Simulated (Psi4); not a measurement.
# AlHBrF (SMILES [F][AlH][Br]): SCAN/aug-cc-pVTZ (density fitting, sweep point 2)

What is the vertical ionisation energy of AlHBrF at SCAN/aug-cc-pVTZ (density fitting, sweep point 2)? 

The results are computed with Psi4 1.11.

## (1) The structure to begin with

The species is AlHBrF (4 atoms), meant as a singlet with charge 0. As SMILES, `[F][AlH][Br]`. The shape is that of a PBE0-D4/def2-TZVP optimisation.

Bond lengths: F1–Al2 1.641 Å, Al2–Br3 2.237 Å, Al2–H4 1.563 Å. Angles: F1–Al2–Br3 117.7°, F1–Al2–H4 119.7°, Br3–Al2–H4 122.6°.

## (2) The energy at SCAN/aug-cc-pVTZ (density fitting, sweep point 2)

The input, job.in:

```
memory 1600 MB

molecule mol {
  0 1
  F      0.779100    -0.805100     1.280100
  Al     0.132300     0.076200     0.056400
  Br    -1.566600    -0.822700    -1.088000
  H      0.710500     1.491300    -0.268800
  symmetry c1
}

set basis aug-cc-pVTZ
set puream true
set scf_type df
set dft_radial_points 99
set dft_spherical_points 590

energy("scan")
print_variables()
```

On the command line:

```sh
$ psi4 job.in job.out -n 1
```

job.out:

```text
[...]
  Running in c1 symmetry.
[...]
  Nuclear repulsion =  207.028600844508134
[...]
  Multiplicity = 1
[...]
  Nalpha       = 29
  Nbeta        = 29
[...]
    Number of basis functions: 178
[...]
   @DF-RKS iter   1: -2917.03984663376468   -1.46958e+00   7.70675e-03 DIIS/ADIIS
[...]
   @DF-RKS iter   9: -2917.43169685634939   -2.27815e-08   3.76515e-07 DIIS
[...]
    Orbital Energies [Eh]
    ---------------------
    Doubly Occupied:
       1A   -482.291116     2A    -62.317374     3A    -56.102615
       4A    -56.101712     5A    -56.101414     6A    -55.801013
       7A    -24.469932     8A     -8.643356     9A     -6.442146
      10A     -6.438051    11A     -6.436857    12A     -4.123593
      13A     -2.664322    14A     -2.657530    15A     -2.654971
      16A     -2.540154    17A     -2.539087    18A     -2.538220
      19A     -2.535112    20A     -2.535070    21A     -1.124460
      22A     -0.745660    23A     -0.442618    24A     -0.385708
      25A     -0.384797    26A     -0.375885    27A     -0.321542
      28A     -0.301426    29A     -0.291862
[...]
  @DF-RKS Final Energy: -2917.43169685634939
   => Energetics <=
    Nuclear Repulsion Energy =            207.0286008445081336
    One-Electron Energy =               -4473.0636936713062823
    Two-Electron Energy =                1469.7073141321038747
    DFT Exchange-Correlation Energy =    -121.1039181616551161
    Empirical Dispersion Energy =           0.0000000000000000
    VV10 Nonlocal Energy =                  0.0000000000000000
    Total Energy =                      -2917.4316968563493901
[...]
 Multipole Moments:
 ------------------------------------------------------------------------------------
     Multipole            Electronic (a.u.)      Nuclear  (a.u.)        Total (a.u.)
 ------------------------------------------------------------------------------------
 L = 1.  Multiply by 2.5417464519 to convert [e a0] to [Debye]
 Dipole X            :         -5.1705243            5.2375308            0.0670065
 Dipole Y            :         -2.9128474            3.3203016            0.4074542
 Dipole Z            :         -3.3683716            3.1740982           -0.1942734
 Magnitude           :                                                    0.4563453
[...]
```

Run time: 58 s. Hardware: 1 thread of AMD EPYC 7R43 (Zen 3), shared host; peak memory 1.6 GiB.

## (3) The doublet cation at the same level

The input, job.inp:

```
memory 1600 MB

molecule molecule1 {
  1 2
  F      0.779100    -0.805100     1.280100
  Al     0.132300     0.076200     0.056400
  Br    -1.566600    -0.822700    -1.088000
  H      0.710500     1.491300    -0.268800
  units angstrom
  symmetry c1
}

set globals {
  basis                aug-cc-pVTZ
  reference            uks
  puream               true
  scf_type             df
  dft_radial_points    99
  dft_spherical_points 590
  maxiter              150
}

e, wfn = energy('scan', return_wfn=True)
```

On the command line:

```sh
$ psi4 -n 1 job.inp job.out
```

job.out:

```text
[...]
  Running in c1 symmetry.
[...]
  Nuclear repulsion =  207.028600844508134
[...]
  Multiplicity = 2
[...]
  Nalpha       = 29
  Nbeta        = 28
[...]
    Number of basis functions: 178
[...]
   @DF-UKS iter   1: -2916.72579181403535   -1.15552e+00   6.92513e-03 ADIIS/DIIS
[...]
   @DF-UKS iter  13: -2917.02048449167341   -5.74464e-08   5.00538e-07 DIIS
[...]
   @S^2 Observed:                7.587507870E-01
[...]
    Orbital Energies [Eh]
    ---------------------
    Alpha Occupied:
       1A   -482.601789     2A    -62.626333     3A    -56.415151
       4A    -56.410407     5A    -56.409396     6A    -56.045153
       7A    -24.672296     8A     -8.951311     9A     -6.756396
      10A     -6.744847    11A     -6.740385    12A     -4.367037
      13A     -2.907049    14A     -2.901630    15A     -2.898451
      16A     -2.853241    17A     -2.851226    18A     -2.847736
      19A     -2.839026    20A     -2.838880    21A     -1.323476
      22A     -1.045915    23A     -0.672210    24A     -0.620546
      25A     -0.608526    26A     -0.586308    27A     -0.581497
      28A     -0.567313    29A     -0.563193
    Alpha Virtual:
[...]
  @DF-UKS Final Energy: -2917.02048449167341
   => Energetics <=
    Nuclear Repulsion Energy =            207.0286008445081336
    One-Electron Energy =               -4457.2975131685489032
    Two-Electron Energy =                1454.0374797487138494
    DFT Exchange-Correlation Energy =    -120.7890519163467786
    Empirical Dispersion Energy =           0.0000000000000000
    VV10 Nonlocal Energy =                  0.0000000000000000
    Total Energy =                      -2917.0204844916734146
[...]
 Multipole Moments:
 ------------------------------------------------------------------------------------
     Multipole            Electronic (a.u.)      Nuclear  (a.u.)        Total (a.u.)
 ------------------------------------------------------------------------------------
 L = 1.  Multiply by 2.5417464519 to convert [e a0] to [Debye]
 Dipole X            :         -4.9948956            5.2375308            0.2426352
 Dipole Y            :         -2.2632653            3.3203016            1.0570363
 Dipole Z            :         -3.6086495            3.1740982           -0.4345513
 Magnitude           :                                                    1.1683460
[...]
```

It took 2 min on 1 thread of AMD EPYC 7R43 (Zen 3), shared host; peak memory 1.6 GiB.

## (4) Summary of results

Level: SCAN/aug-cc-pVTZ (density fitting, sweep point 2).

| quantity | value |
| --- | --- |
| singlet AlHBrF: total energy | -2917.43170 Eh |
| singlet AlHBrF: dipole moment | 1.16 D |
| singlet AlHBrF: HOMO energy | -7.94 eV |
| singlet AlHBrF: LUMO energy | -1.78 eV |
| singlet AlHBrF: HOMO–LUMO gap | 6.16 eV |
| doublet cation: total energy | -2917.02048 Eh |
| doublet cation: HOMO energy (highest over α and β) | -14.88 eV |
| doublet cation: LUMO energy (lowest over α and β) | -14.33 eV |
| doublet cation: ⟨S²⟩ | 0.759 |
| vertical ionisation energy (to the doublet cation) | 11.190 eV |

What this shows: The vertical ionisation energy comes to 11.19 eV (1080 kJ/mol). The negative HOMO energy of the first species, 7.94 eV, lies 3.25 eV below that difference.
